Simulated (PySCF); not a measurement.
# C₃H₅B: NMR shifts at several levels of theory

How much do the NMR shifts of C₃H₅B (`BC1=CC1`) depend on the level of theory, and what does each level cost?

The runs use PySCF 2.14.0, with density-fitted response routines of our own; the level of theory stands in each step. All values are computed, except where a source is named. Atoms count from 0, in the outputs and in this text.

## 1. The molecule as given

9 atoms, charge 0, multiplicity 1; geometry from: GFN2-xTB. The atoms were then displaced at random by about 0.01 Å, so the start is not that level's minimum.

Bonds of the start (Å): B0–C1 1.52, C1–C2 1.33, C2–C3 1.47, C3–C1 1.50, B0–H4 1.18, B0–H5 1.14, C2–H6 1.05, C3–H7 1.09, C3–H8 1.11.

## 2. Relaxing the molecule at PBE0-D3(BJ)/def2-SVP

What the job is given:

```
{"job": {"xc": "PBE0", "basis": "def2-SVP", "d3": "d3bj", "grid": 1, "shake": 0.01, "kind": "geom"}, "charge": 0, "multiplicity": 1}
B      1.680840     0.211150     0.000900
C      0.156860     0.226990    -0.022080
C     -1.065010     0.746140    -0.009600
C     -1.007520    -0.723500    -0.047180
H      2.253140     0.885590    -0.778310
H      2.224720    -0.424910     0.771030
H     -1.651930     1.592640     0.180810
H     -1.215300    -1.234640    -0.983430
H     -1.317990    -1.296610     0.854130
```

The run is started by

```bash
OMP_NUM_THREADS=1 python probes_run.py task.json out
```

The driver reads the jobs from task.json and runs them one after another.

The log of the run:

```text
step   0  E = -141.77516881  max force = 0.040324
step   1  E = -141.78022970  max force = 0.009011
step   2  E = -141.78080480  max force = 0.004946
step   3  E = -141.78098439  max force = 0.005630
step   4  E = -141.78109009  max force = 0.004118
step   5  E = -141.78116519  max force = 0.001814
step   6  E = -141.78118922  max force = 0.001101
step   7  E = -141.78120251  max force = 0.000879
step   8  E = -141.78120857  max force = 0.000547
step   9  E = -141.78121327  max force = 0.000614
step  10  E = -141.78121673  max force = 0.000608
step  11  E = -141.78121925  max force = 0.000442
optimisation converged
```

Run time: 19 s. Hardware: 1 thread of Arm Neoverse V2, shared host; peak memory 0.34 GiB.

Along the way:

```csv
step,energy from step 0 (eV),largest force component (eV/Å)
0,0.0000,2.0735
1,-0.1377,0.4634
2,-0.1534,0.2543
3,-0.1582,0.2895
4,-0.1611,0.2118
5,-0.1632,0.0933
6,-0.1638,0.0566
7,-0.1642,0.0452
8,-0.1644,0.0281
9,-0.1645,0.0316
10,-0.1646,0.0313
11,-0.1646,0.0227
```

Close pairs (by a distance rule), those that changed most:

```
 bond  before (Å)  after (Å)  change (Å)
B0–H5       1.137      1.209      +0.072
C1–C3       1.503      1.551      +0.048
C2–H6       1.048      1.088      +0.041
B0–H4       1.179      1.209      +0.030
C1–C2       1.328      1.309      -0.019
B0–C1       1.524      1.508      -0.016
C3–H7       1.087      1.099      +0.013
C3–H8       1.112      1.102      -0.010
```

The next job starts from the end point, and lists it.

```
                         at the end point                 value
  point group (found at 0.08 Å tolerance)                    C1
rotational constants (GHz, main isotopes)  21.811, 6.566, 5.408
                        dipole moment (D)                  0.82
```

## 3. Shielding tensors: PBE0/pcSseg-2

What the job is given:

```
{"job": {"kind": "nmr", "xc": "PBE0", "basis": "pcSseg-2", "pop": false}, "charge": 0, "multiplicity": 1}
B      1.620299     0.334862    -0.250784
C      0.125452     0.297196    -0.054084
C     -1.086421     0.676856     0.263239
C     -0.997180    -0.769353     0.034175
H      2.126931     0.992867    -1.129078
H      2.317120    -0.348581     0.463023
H     -1.687931     1.475314     0.693519
H     -1.325096    -1.201649    -0.921886
H     -1.034874    -1.477123     0.878346
```

Level: GIAO PBE0/pcSseg-2 NMR shielding, non-relativistic, gas phase.

The log of the run:

```text
coarse grid: 7448 points
cycle   1  E = -141.9023107687  dE =  4.083e-01  |g| = 2.685e-01  |ddm| = 2.010e+00
cycle   2  E = -141.8987826591  dE =  3.528e-03  |g| = 3.009e-01  |ddm| = 5.330e-01
cycle   3  E = -141.9222043421  dE = -2.342e-02  |g| = 6.118e-02  |ddm| = 2.663e-01
cycle   4  E = -141.9228089436  dE = -6.046e-04  |g| = 3.373e-02  |ddm| = 5.837e-02
cycle   5  E = -141.9230758576  dE = -2.669e-04  |g| = 8.285e-03  |ddm| = 2.767e-02
cycle   6  E = -141.9230970339  dE = -2.118e-05  |g| = 1.618e-03  |ddm| = 8.935e-03
cycle   7  E = -141.9230977215  dE = -6.876e-07  |g| = 5.518e-04  |ddm| = 1.698e-03
final grid: 71696 points
cycle   8  E = -141.9277921553  dE = -5.255e-05  |g| = 5.348e-03  |ddm| = 2.728e-02
cycle   9  E = -141.9277894192  dE =  2.736e-06  |g| = 6.323e-03  |ddm| = 9.813e-03
cycle  10  E = -141.9278001222  dE = -1.070e-05  |g| = 5.123e-04  |ddm| = 4.884e-03
cycle  11  E = -141.9278001839  dE = -6.177e-08  |g| = 2.572e-04  |ddm| = 7.431e-04
cycle  12  E = -141.9278001995  dE = -1.553e-08  |g| = 1.277e-04  |ddm| = 2.618e-04
cycle  13  E = -141.9278002033  dE = -3.834e-09  |g| = 1.903e-05  |ddm| = 9.365e-05
cycle  14  E = -141.9278002034  dE = -8.083e-11  |g| = 6.352e-06  |ddm| = 1.779e-05
converged SCF energy = -141.9278002034

GIAO shielding tensors (ppm)
atom      isotropic    diamagn.    paramagn.     s11        s22        s33       span
  0 B       23.393     195.383    -171.991    -42.471    -18.833    131.481    173.953
  1 C       45.114     262.001    -216.887    -95.476     63.223    167.594    263.070
  2 C       49.093     258.602    -209.509   -104.840     82.964    169.155    273.995
  3 C      161.006     246.087     -85.081    111.615    145.751    225.653    114.038
  4 H       23.533      28.417      -4.883     17.679     25.973     26.949      9.270
  5 H       23.931      29.061      -5.130     18.507     25.762     27.523      9.016
  6 H       23.069      30.295      -7.226     19.013     24.539     25.654      6.641
  7 H       29.130      30.253      -1.123     24.122     26.518     36.749     12.627
  8 H       29.733      30.199      -0.466     24.611     26.670     37.918     13.307
```

Wall time 14 s (1 thread of Arm Neoverse V2, shared host); peak memory 0.91 GiB.

The references, computed at this level on geometries of the same kind, shield at (ppm): 1H TMS 31.25, 13C TMS 184.1, 11B BF3·OEt2 99.1. Their shielding less the atom's gives the shift. The references are single molecules in the gas phase. Atoms listed in one row are averaged.

```csv
atoms,environment,σ (ppm),δ (ppm)
C1,fully substituted alkene carbon,45.1,139.0
C2,alkene CH,49.1,135.0
C3,three-membered-ring carbon,161.0,23.1
H6,hydrogen on an alkene CH,23.07,8.18
"H4, H5",hydrogen on a boron bonded to C,23.73,7.51
"H7, H8",hydrogen on a three-membered-ring carbon,29.43,1.81
B0,"boron bonded to C, 2 H",23.4,75.7
```

Ring of atoms C1, C2, C3: NICS(0) -29.4, NICS(1) -7.3, NICS(1)zz -17.0 ppm (means of both faces).

In rings of three or four atoms NICS is ruled by the nearby σ bonds, so it says little on aromaticity.

## 4. Shielding tensors: mPW1PW91/pcSseg-2

The job, as its differences from that of step 3:

```diff
@@ -1,2 +1,2 @@
-{"job": {"kind": "nmr", "xc": "PBE0", "basis": "pcSseg-2", "pop": false}, "charge": 0, "multiplicity": 1}
+{"job": {"kind": "nmr", "xc": "mPW1PW91", "basis": "pcSseg-2", "pop": false}, "charge": 0, "multiplicity": 1}
 B      1.620299     0.334862    -0.250784
```

With the program's defaults for keys left out, this is: GIAO mPW1PW91/pcSseg-2 NMR shielding, non-relativistic, gas phase.

The log of the run:

```text
coarse grid: 7448 points
cycle   1  E = -142.0507840325  dE =  4.075e-01  |g| = 2.711e-01  |ddm| = 1.992e+00
cycle   2  E = -142.0473820328  dE =  3.402e-03  |g| = 3.023e-01  |ddm| = 5.256e-01
cycle   3  E = -142.0709936638  dE = -2.361e-02  |g| = 6.058e-02  |ddm| = 2.690e-01
cycle   4  E = -142.0715784291  dE = -5.848e-04  |g| = 3.398e-02  |ddm| = 5.769e-02
cycle   5  E = -142.0718501391  dE = -2.717e-04  |g| = 8.240e-03  |ddm| = 2.764e-02
cycle   6  E = -142.0718710466  dE = -2.091e-05  |g| = 1.644e-03  |ddm| = 8.707e-03
cycle   7  E = -142.0718717582  dE = -7.116e-07  |g| = 5.496e-04  |ddm| = 1.701e-03
final grid: 71696 points
cycle   8  E = -142.0766712093  dE = -4.844e-05  |g| = 4.009e-03  |ddm| = 3.131e-02
cycle   9  E = -142.0766701088  dE =  1.101e-06  |g| = 4.582e-03  |ddm| = 7.493e-03
cycle  10  E = -142.0766757389  dE = -5.630e-06  |g| = 3.858e-04  |ddm| = 3.645e-03
cycle  11  E = -142.0766757763  dE = -3.736e-08  |g| = 1.471e-04  |ddm| = 5.488e-04
cycle  12  E = -142.0766757811  dE = -4.802e-09  |g| = 9.042e-05  |ddm| = 1.867e-04
cycle  13  E = -142.0766757831  dE = -2.024e-09  |g| = 1.415e-05  |ddm| = 6.449e-05
cycle  14  E = -142.0766757831  dE = -4.121e-11  |g| = 5.662e-06  |ddm| = 1.283e-05
converged SCF energy = -142.0766757831

GIAO shielding tensors (ppm)
atom      isotropic    diamagn.    paramagn.     s11        s22        s33       span
  0 B       24.117     195.641    -171.524    -41.182    -17.487    131.019    172.201
  1 C       44.596     261.561    -216.965    -96.185     62.322    167.652    263.836
  2 C       48.405     259.122    -210.717   -105.657     82.382    168.490    274.147
  3 C      160.452     246.554     -86.102    111.097    144.989    225.271    114.174
  4 H       23.646      28.523      -4.877     17.863     26.057     27.018      9.155
  5 H       24.044      29.148      -5.103     18.690     25.858     27.586      8.896
  6 H       23.135      30.287      -7.152     19.096     24.598     25.711      6.616
  7 H       29.193      30.273      -1.080     24.209     26.596     36.774     12.565
  8 H       29.787      30.226      -0.439     24.692     26.736     37.933     13.240
```

It took 14 s on 1 thread of Arm Neoverse V2, shared host; peak memory 0.91 GiB.

In short: δ C1 138.9, C2 135.1, C3 23.1, B0 75.0, H6 8.16, H4 7.45 ppm (means over like atoms).

## 5. Shielding tensors: WP04/pcSseg-2

The job, as its differences from that of step 4:

```diff
@@ -1,2 +1,2 @@
-{"job": {"kind": "nmr", "xc": "mPW1PW91", "basis": "pcSseg-2", "pop": false}, "charge": 0, "multiplicity": 1}
+{"job": {"kind": "nmr", "xc": "WP04", "basis": "pcSseg-2", "pop": false}, "charge": 0, "multiplicity": 1}
 B      1.620299     0.334862    -0.250784
```

Method: GIAO WP04/pcSseg-2 NMR shielding, non-relativistic, gas phase.

The log of the run:

```text
coarse grid: 7448 points
cycle   1  E = -145.8156361592  dE =  3.237e-01  |g| = 4.512e-01  |ddm| = 1.954e+00
cycle   2  E = -145.7766846947  dE =  3.895e-02  |g| = 5.899e-01  |ddm| = 9.272e-01
cycle   3  E = -145.8699097955  dE = -9.323e-02  |g| = 8.264e-02  |ddm| = 4.998e-01
cycle   4  E = -145.8711692279  dE = -1.259e-03  |g| = 4.388e-02  |ddm| = 8.781e-02
cycle   5  E = -145.8715300833  dE = -3.609e-04  |g| = 2.060e-02  |ddm| = 4.103e-02
cycle   6  E = -145.8716519566  dE = -1.219e-04  |g| = 4.701e-03  |ddm| = 1.840e-02
cycle   7  E = -145.8716576699  dE = -5.713e-06  |g| = 1.344e-03  |ddm| = 4.108e-03
final grid: 71696 points
cycle   8  E = -145.8837759190  dE = -8.930e-05  |g| = 5.980e-03  |ddm| = 3.654e-02
cycle   9  E = -145.8837696938  dE =  6.225e-06  |g| = 7.618e-03  |ddm| = 1.213e-02
cycle  10  E = -145.8837855062  dE = -1.581e-05  |g| = 5.687e-04  |ddm| = 6.607e-03
cycle  11  E = -145.8837855712  dE = -6.500e-08  |g| = 2.729e-04  |ddm| = 7.984e-04
cycle  12  E = -145.8837855829  dE = -1.164e-08  |g| = 2.227e-04  |ddm| = 3.631e-04
cycle  13  E = -145.8837855958  dE = -1.288e-08  |g| = 2.281e-05  |ddm| = 1.495e-04
cycle  14  E = -145.8837855959  dE = -1.099e-10  |g| = 9.725e-06  |ddm| = 2.462e-05
converged SCF energy = -145.8837855959

GIAO shielding tensors (ppm)
atom      isotropic    diamagn.    paramagn.     s11        s22        s33       span
  0 B       23.375     194.015    -170.640    -37.358    -14.124    121.606    158.964
  1 C       36.124     257.512    -221.388   -102.077     46.845    163.605    265.682
  2 C       39.417     261.031    -221.614   -110.658     71.571    157.337    267.995
  3 C      149.401     247.362     -97.961     99.756    131.951    216.494    116.738
  4 H       24.907      29.233      -4.326     19.784     27.109     27.828      8.044
  5 H       25.287      29.837      -4.550     20.572     26.956     28.333      7.761
  6 H       23.837      30.578      -6.741     20.160     25.217     26.133      5.973
  7 H       29.671      30.566      -0.895     24.992     27.312     36.709     11.717
  8 H       30.158      30.589      -0.431     25.422     27.374     37.678     12.255
```

Run time: 14 s. Hardware: 1 thread of Arm Neoverse V2, shared host; peak memory 0.91 GiB.

Key values: δ C1 136.0, C2 132.7, C3 22.7, B0 70.8, H6 7.77, H4 6.51 ppm (means over like atoms).

## 6. Shielding tensors: B97-2/pcSseg-2

The job, as its differences from that of step 5:

```diff
@@ -1,2 +1,2 @@
-{"job": {"kind": "nmr", "xc": "WP04", "basis": "pcSseg-2", "pop": false}, "charge": 0, "multiplicity": 1}
+{"job": {"kind": "nmr", "xc": "B97-2", "basis": "pcSseg-2", "pop": false}, "charge": 0, "multiplicity": 1}
 B      1.620299     0.334862    -0.250784
```

Method: GIAO B97-2/pcSseg-2 NMR shielding, non-relativistic, gas phase.

The log of the run:

```text
coarse grid: 7448 points
cycle   1  E = -142.0393366577  dE =  3.857e-01  |g| = 2.779e-01  |ddm| = 2.014e+00
cycle   2  E = -142.0333180537  dE =  6.019e-03  |g| = 3.226e-01  |ddm| = 5.404e-01
cycle   3  E = -142.0604796764  dE = -2.716e-02  |g| = 6.267e-02  |ddm| = 2.840e-01
cycle   4  E = -142.0611028512  dE = -6.232e-04  |g| = 3.553e-02  |ddm| = 6.080e-02
cycle   5  E = -142.0614021551  dE = -2.993e-04  |g| = 9.011e-03  |ddm| = 2.916e-02
cycle   6  E = -142.0614273838  dE = -2.523e-05  |g| = 1.864e-03  |ddm| = 9.640e-03
cycle   7  E = -142.0614283033  dE = -9.195e-07  |g| = 6.187e-04  |ddm| = 1.945e-03
final grid: 71696 points
cycle   8  E = -142.0643138938  dE = -6.250e-05  |g| = 2.274e-03  |ddm| = 5.267e-02
cycle   9  E = -142.0643139051  dE = -1.124e-08  |g| = 2.257e-03  |ddm| = 5.038e-03
cycle  10  E = -142.0643152823  dE = -1.377e-06  |g| = 7.734e-04  |ddm| = 2.534e-03
cycle  11  E = -142.0643154094  dE = -1.271e-07  |g| = 2.948e-04  |ddm| = 6.848e-04
cycle  12  E = -142.0643154292  dE = -1.977e-08  |g| = 9.422e-05  |ddm| = 2.596e-04
cycle  13  E = -142.0643154316  dE = -2.461e-09  |g| = 7.341e-06  |ddm| = 8.094e-05
cycle  14  E = -142.0643154316  dE = -1.222e-11  |g| = 3.150e-06  |ddm| = 7.629e-06
converged SCF energy = -142.0643154316

GIAO shielding tensors (ppm)
atom      isotropic    diamagn.    paramagn.     s11        s22        s33       span
  0 B       28.601     195.852    -167.251    -34.714    -10.399    130.917    165.631
  1 C       48.344     262.109    -213.765    -88.941     64.260    169.713    258.654
  2 C       51.648     259.393    -207.745    -98.008     84.429    168.522    266.530
  3 C      160.781     246.662     -85.880    112.405    144.947    224.992    112.588
  4 H       23.855      28.564      -4.709     18.258     26.178     27.129      8.871
  5 H       24.251      29.244      -4.993     19.080     25.975     27.698      8.618
  6 H       23.268      30.397      -7.128     19.345     24.718     25.742      6.397
  7 H       29.273      30.356      -1.084     24.292     26.708     36.819     12.527
  8 H       29.857      30.333      -0.476     24.771     26.849     37.952     13.181
```

Run time: 14 s. Hardware: 1 thread of Arm Neoverse V2, shared host; peak memory 0.91 GiB.

In short: δ C1 135.1, C2 131.8, C3 22.7, B0 71.5, H6 8.09, H4 7.31 ppm (means over like atoms).

## 7. Shielding tensors: BHandHLYP/pcSseg-2

The job, as its differences from that of step 6:

```diff
@@ -1,2 +1,2 @@
-{"job": {"kind": "nmr", "xc": "B97-2", "basis": "pcSseg-2", "pop": false}, "charge": 0, "multiplicity": 1}
+{"job": {"kind": "nmr", "xc": "BHandHLYP", "basis": "pcSseg-2", "pop": false}, "charge": 0, "multiplicity": 1}
 B      1.620299     0.334862    -0.250784
```

Level: GIAO BHandHLYP/pcSseg-2 NMR shielding, non-relativistic, gas phase.

The log of the run:

```text
coarse grid: 7448 points
cycle   1  E = -141.9957620136  dE =  5.336e-01  |g| = 2.314e-01  |ddm| = 1.994e+00
cycle   2  E = -142.0087376275  dE = -1.298e-02  |g| = 1.474e-01  |ddm| = 4.305e-01
cycle   3  E = -142.0135830874  dE = -4.845e-03  |g| = 6.112e-02  |ddm| = 1.548e-01
cycle   4  E = -142.0144261801  dE = -8.431e-04  |g| = 2.070e-02  |ddm| = 5.799e-02
cycle   5  E = -142.0145285227  dE = -1.023e-04  |g| = 3.437e-03  |ddm| = 1.854e-02
cycle   6  E = -142.0145324090  dE = -3.886e-06  |g| = 8.087e-04  |ddm| = 3.552e-03
final grid: 71696 points
cycle   7  E = -142.0214169457  dE = -2.089e-05  |g| = 2.394e-03  |ddm| = 1.907e-02
cycle   8  E = -142.0214170597  dE = -1.140e-07  |g| = 2.374e-03  |ddm| = 3.413e-03
cycle   9  E = -142.0214184791  dE = -1.419e-06  |g| = 2.400e-04  |ddm| = 1.745e-03
cycle  10  E = -142.0214184848  dE = -5.717e-09  |g| = 2.194e-04  |ddm| = 3.476e-04
cycle  11  E = -142.0214184967  dE = -1.190e-08  |g| = 2.023e-05  |ddm| = 1.706e-04
cycle  12  E = -142.0214184969  dE = -1.749e-10  |g| = 1.059e-05  |ddm| = 3.127e-05
converged SCF energy = -142.0214184969

GIAO shielding tensors (ppm)
atom      isotropic    diamagn.    paramagn.     s11        s22        s33       span
  0 B       28.971     194.066    -165.095    -32.242    -12.621    131.775    164.017
  1 C       44.545     261.231    -216.686   -105.865     64.290    175.209    281.074
  2 C       49.611     256.597    -206.985   -113.410     89.222    173.022    286.432
  3 C      166.328     243.144     -76.817    117.284    147.818    233.881    116.597
  4 H       24.093      28.356      -4.262     18.792     26.323     27.165      8.373
  5 H       24.464      29.073      -4.610     19.568     26.165     27.658      8.090
  6 H       23.216      30.581      -7.364     19.116     24.399     26.134      7.018
  7 H       29.435      30.372      -0.938     24.253     26.669     37.382     13.130
  8 H       30.026      30.332      -0.306     24.733     26.806     38.539     13.806
```

It took 13 s on 1 thread of Arm Neoverse V2, shared host; peak memory 0.91 GiB.

This run: δ C1 139.7, C2 134.7, C3 17.9, B0 74.6, H6 8.23, H4 7.17 ppm (means over like atoms).

## 8. Nuclear shieldings: CAM-B3LYP/pcSseg-2

The job, as its differences from that of step 7:

```diff
@@ -1,2 +1,2 @@
-{"job": {"kind": "nmr", "xc": "BHandHLYP", "basis": "pcSseg-2", "pop": false}, "charge": 0, "multiplicity": 1}
+{"job": {"kind": "nmr", "xc": "CAM-B3LYP", "basis": "pcSseg-2", "pop": false}, "charge": 0, "multiplicity": 1}
 B      1.620299     0.334862    -0.250784
```

Method: GIAO CAM-B3LYP/pcSseg-2 NMR shielding, non-relativistic, gas phase.

The log of the run:

```text
coarse grid: 7448 points
cycle   1  E = -141.9977973593  dE =  5.063e-01  |g| = 2.286e-01  |ddm| = 1.973e+00
cycle   2  E = -142.0068880945  dE = -9.091e-03  |g| = 1.746e-01  |ddm| = 4.149e-01
cycle   3  E = -142.0140298680  dE = -7.142e-03  |g| = 4.890e-02  |ddm| = 1.615e-01
cycle   4  E = -142.0145139767  dE = -4.841e-04  |g| = 2.249e-02  |ddm| = 4.804e-02
cycle   5  E = -142.0146318679  dE = -1.179e-04  |g| = 4.001e-03  |ddm| = 1.978e-02
cycle   6  E = -142.0146368668  dE = -4.999e-06  |g| = 9.117e-04  |ddm| = 4.074e-03
final grid: 71696 points
cycle   7  E = -142.0241476364  dE = -3.474e-05  |g| = 3.075e-03  |ddm| = 2.053e-02
cycle   8  E = -142.0241477280  dE = -9.162e-08  |g| = 3.086e-03  |ddm| = 4.155e-03
cycle   9  E = -142.0241500705  dE = -2.342e-06  |g| = 2.979e-04  |ddm| = 2.198e-03
cycle  10  E = -142.0241500791  dE = -8.583e-09  |g| = 2.763e-04  |ddm| = 4.250e-04
cycle  11  E = -142.0241500976  dE = -1.849e-08  |g| = 3.025e-05  |ddm| = 2.083e-04
cycle  12  E = -142.0241500980  dE = -4.242e-10  |g| = 1.573e-05  |ddm| = 4.492e-05
converged SCF energy = -142.0241500980

GIAO shielding tensors (ppm)
atom      isotropic    diamagn.    paramagn.     s11        s22        s33       span
  0 B       19.231     193.526    -174.295    -47.509    -25.736    130.938    178.447
  1 C       40.533     258.629    -218.096   -105.768     58.971    168.396    274.164
  2 C       46.246     256.147    -209.901   -113.441     82.157    170.022    283.463
  3 C      162.986     242.762     -79.776    113.347    146.099    229.513    116.166
  4 H       23.698      28.376      -4.678     17.852     26.167     27.075      9.223
  5 H       24.077      28.950      -4.873     18.649     25.983     27.598      8.950
  6 H       23.141      30.651      -7.510     19.050     24.518     25.856      6.806
  7 H       29.276      30.234      -0.958     24.233     26.625     36.970     12.737
  8 H       29.874      30.150      -0.276     24.717     26.758     38.146     13.429
```

Run time: 17 s. Hardware: 1 thread of Arm Neoverse V2, shared host; peak memory 0.96 GiB.

This run: δ C1 142.0, C2 136.3, C3 19.6, B0 78.6, H6 8.20, H4 7.45 ppm (means over like atoms).

(Part 1 of 2 ends here.)
